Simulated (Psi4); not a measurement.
**r2SCAN/cc-pVDZ run of C2H4BrCl (1-bromo-1-chloroethane)**

Aim: the energy change on altering one bond length of C2H4BrCl (1-bromo-1-chloroethane) at r2SCAN/cc-pVDZ, from 2 runs. 

Program for the calculation: Psi4 1.11.

### 1 The system as given

C2H4BrCl has 8 atoms, charge 0, and is taken as a singlet. As SMILES, `CC(Cl)Br`. The coordinates come from a PBE0-D4/def2-TZVP relaxation.

Bond lengths: C1–C2 1.503 Å, C2–Cl3 1.770 Å, C2–Br4 1.948 Å, C1–H5 1.090 Å, C1–H6 1.091 Å, C1–H7 1.092 Å, C2–H8 1.086 Å. Some angles: C1–C2–Cl3 111.2°, C1–C2–Br4 110.6°, Cl3–C2–Br4 110.6°, C1–C2–H8 112.9°, Cl3–C2–H8 106.6°, Br4–C2–H8 104.7°, C2–C1–H5 110.7°, C2–C1–H6 109.8°, C2–C1–H7 109.4°, H5–C1–H6 109.0°.

### 2 The energy at r2SCAN/cc-pVDZ

input.dat reads:

```
memory 1600 MB

molecule mol {
  0 1
  C      0.165300     0.812500     0.022800
  C     -0.091600    -0.665200     0.116100
  Cl     1.308100    -1.595600    -0.439400
  Br    -1.682700    -1.150500    -0.897800
  H      0.352400     1.105700    -1.010200
  H     -0.699500     1.363100     0.396600
  H      1.039500     1.067300     0.626000
  H     -0.299600    -0.994300     1.130100
  units angstrom
  symmetry c1
}

set puream true
set e_convergence 1e-09
set d_convergence 1e-08
set scf_type pk
set dft_radial_points 99
set dft_spherical_points 590

e, wfn = energy("r2scan/cc-pVDZ", return_wfn=True)
print_variables()
```

The run is started by

```console
$ psi4 -n 1 input.dat output.dat
```

output.dat:

```text
[...]
  Running in c1 symmetry.
[...]
  Nuclear repulsion =  318.354949500093767
[...]
  Multiplicity = 1
[...]
  Nalpha       = 34
  Nbeta        = 34
[...]
    Number of basis functions: 93
[...]
   @RKS iter   1: -3112.54302565736907   -1.24661e+00   9.07002e-03 DIIS/ADIIS
[...]
   @RKS iter  12: -3112.86228833054611    5.00222e-12   6.47308e-09 DIIS
[...]
    Orbital Energies [Eh]
    ---------------------
    Doubly Occupied:
       1A   -482.258567     2A   -101.209450     3A    -62.334754
       4A    -56.117909     5A    -56.114526     6A    -56.114456
       7A    -10.167081     8A    -10.069886     9A     -9.373793
      10A     -8.649723    11A     -7.119525    12A     -7.108900
      13A     -7.108518    14A     -6.456976    15A     -6.443188
      16A     -6.442906    17A     -2.550672    18A     -2.547192
      19A     -2.546980    20A     -2.536878    21A     -2.536877
      22A     -0.860241    23A     -0.756890    24A     -0.710314
      25A     -0.583856    26A     -0.461573    27A     -0.438657
      28A     -0.411182    29A     -0.366571    30A     -0.358925
      31A     -0.292068    32A     -0.285960    33A     -0.261711
      34A     -0.259580
[...]
  @RKS Final Energy: -3112.86228833054611
   => Energetics <=
    Nuclear Repulsion Energy =            318.3549495000937668
    One-Electron Energy =               -4956.5684624741606967
    Two-Electron Energy =                1657.1710136558344857
    DFT Exchange-Correlation Energy =    -131.8197890123134925
    Empirical Dispersion Energy =           0.0000000000000000
    VV10 Nonlocal Energy =                  0.0000000000000000
    Total Energy =                      -3112.8622883305461073
[...]
 Multipole Moments:
 ------------------------------------------------------------------------------------
     Multipole            Electronic (a.u.)      Nuclear  (a.u.)        Total (a.u.)
 ------------------------------------------------------------------------------------
 L = 1.  Multiply by 2.5417464519 to convert [e a0] to [Debye]
 Dipole X            :         -9.9047181            9.9704151            0.0656970
 Dipole Y            :         -7.2996416            7.9326166            0.6329750
 Dipole Z            :         -5.2331958            5.7524128            0.5192170
 Magnitude           :                                                    0.8213158
[...]
```

Run time: 38 s. Hardware: 1 thread of AMD EPYC 9R45 (Zen 5), shared host; peak memory 1.1 GiB.

### 3 The distorted shape

c2h4brcl.json reads:

```json
{
  "schema_name": "qcschema_input",
  "schema_version": 1,
  "molecule": {
    "schema_name": "qcschema_molecule",
    "schema_version": 2,
    "symbols": ["C", "C", "Cl", "Br", "H", "H", "H", "H"],
    "geometry": [0.89494217, 4.88637633, -0.16848987, -0.17309891, -1.25704582, 0.2193972, 2.47195074, -3.015247, -0.83034566, -3.17984215, -2.17412991, -1.69659611, 1.24850993, 5.44044403, -2.12057696, -0.73929299, 5.92685954, 0.53788975, 2.54694075, 5.36787855, 0.97139293, -0.56616195, -1.87895469, 2.13557949],
    "molecular_charge": 0,
    "molecular_multiplicity": 1,
    "fix_symmetry": "c1"
  },
  "driver": "energy",
  "model": {
    "method": "r2scan",
    "basis": "cc-pVDZ"
  },
  "keywords": {
    "reference": "rks",
    "puream": true,
    "e_convergence": 1e-09,
    "d_convergence": 1e-08,
    "scf_type": "pk",
    "dft_radial_points": 99,
    "dft_spherical_points": 590
  }
}
```

The run is started by

```console
$ psi4 --qcschema c2h4brcl.json -n 1 --memory 1600MB
```

stdout:

```text
[...]
  Running in c1 symmetry.
[...]
  Nuclear repulsion =  279.062271682744381
[...]
  Multiplicity = 1
[...]
  Nalpha       = 34
  Nbeta        = 34
[...]
    Number of basis functions: 93
[...]
   @RKS iter   1: -3112.00041100271346   -1.24598e+00   1.06813e-02 ADIIS/DIIS
[...]
   @RKS iter  18: -3112.67494223247968    2.72848e-12   3.10990e-09 DIIS
[...]
    Orbital Energies [Eh]
    ---------------------
    Doubly Occupied:
       1A   -482.273584     2A   -101.227132     3A    -62.349394
       4A    -56.132456     5A    -56.129458     6A    -56.129019
       7A    -10.175703     8A    -10.085924     9A     -9.390248
      10A     -8.663977    11A     -7.135577    12A     -7.126210
      13A     -7.124883    14A     -6.470653    15A     -6.458403
      16A     -6.456770    17A     -2.564467    18A     -2.561612
      19A     -2.560474    20A     -2.551492    21A     -2.551453
      22A     -0.848174    23A     -0.757675    24A     -0.653371
      25A     -0.599468    26A     -0.430976    27A     -0.403311
      28A     -0.375763    29A     -0.375247    30A     -0.351943
      31A     -0.296131    32A     -0.282713    33A     -0.269260
      34A     -0.208259
[...]
  @RKS Final Energy: -3112.67494223247968
   => Energetics <=
    Nuclear Repulsion Energy =            279.0622716827443810
    One-Electron Energy =               -4877.5308490563529631
    Two-Electron Energy =                1617.3715182729520166
    DFT Exchange-Correlation Energy =    -131.5778831318232562
    Empirical Dispersion Energy =           0.0000000000000000
    VV10 Nonlocal Energy =                  0.0000000000000000
    Total Energy =                      -3112.6749422324796797
[...]
 Multipole Moments:
 ------------------------------------------------------------------------------------
     Multipole            Electronic (a.u.)      Nuclear  (a.u.)        Total (a.u.)
 ------------------------------------------------------------------------------------
 L = 1.  Multiply by 2.5417464519 to convert [e a0] to [Debye]
 Dipole X            :        -11.0005822           11.0199320            0.0193497
 Dipole Y            :        -13.5618388           13.9694892            0.4076504
 Dipole Z            :         -5.0331525            5.3712534            0.3381009
 Magnitude           :                                                    0.5299674
[...]
```

The result, in JSON:

```text
{
 "driver": "energy",
 "model": {
  "method": "r2scan",
  "basis": "cc-pVDZ"
 },
 "success": true,
 "return_result": -3112.6749422324797,
 "properties": {
  "calcinfo_nbasis": 93,
  "calcinfo_nmo": 93,
  "calcinfo_nalpha": 34,
  "calcinfo_nbeta": 34,
  "calcinfo_natom": 8,
  "nuclear_repulsion_energy": 279.0622716827444,
  "return_energy": -3112.6749422324797,
  "scf_one_electron_energy": -4877.530849056353,
  "scf_two_electron_energy": 1617.371518272952,
  "scf_xc_energy": -131.57788313182326,
  "scf_dipole_moment": [0.019349732953438448, 0.4076504041176001, 0.3381008932985319],
  "scf_total_energy": -3112.6749422324797,
  "scf_iterations": 18
 }
}
```

Wall time 38 s (1 thread of AMD EPYC 9R45 (Zen 5), shared host); peak memory 1.1 GiB.

### 4 Summary of results

At r2SCAN/cc-pVDZ:

```
                                                         quantity           value
                                        first shape: total energy  -3112.86229 Eh
                                       first shape: dipole moment          2.09 D
                                         first shape: HOMO energy        -7.06 eV
                                         first shape: LUMO energy        -1.23 eV
                                       first shape: HOMO–LUMO gap         5.83 eV
                                    distorted shape: total energy  -3112.67494 Eh
                                   distorted shape: dipole moment          1.35 D
                                     distorted shape: HOMO energy        -5.67 eV
                                     distorted shape: LUMO energy        -4.64 eV
                                   distorted shape: HOMO–LUMO gap         1.03 eV
energy change with the C1–C2 bond stretched from 1.503 to 3.306 Å        5.098 eV
```

One bond (distorted shape) is far stretched, which a spin-restricted single reference describes badly; a broken-symmetry solution may lie lower. With the C1–C2 bond stretched from 1.503 to 3.306 Å the energy rises by 5.10 eV (118 kcal/mol). The first shape isn't relaxed at this level, so the change isn't measured from a minimum. A restricted reference can't describe the breaking bond well at this length.
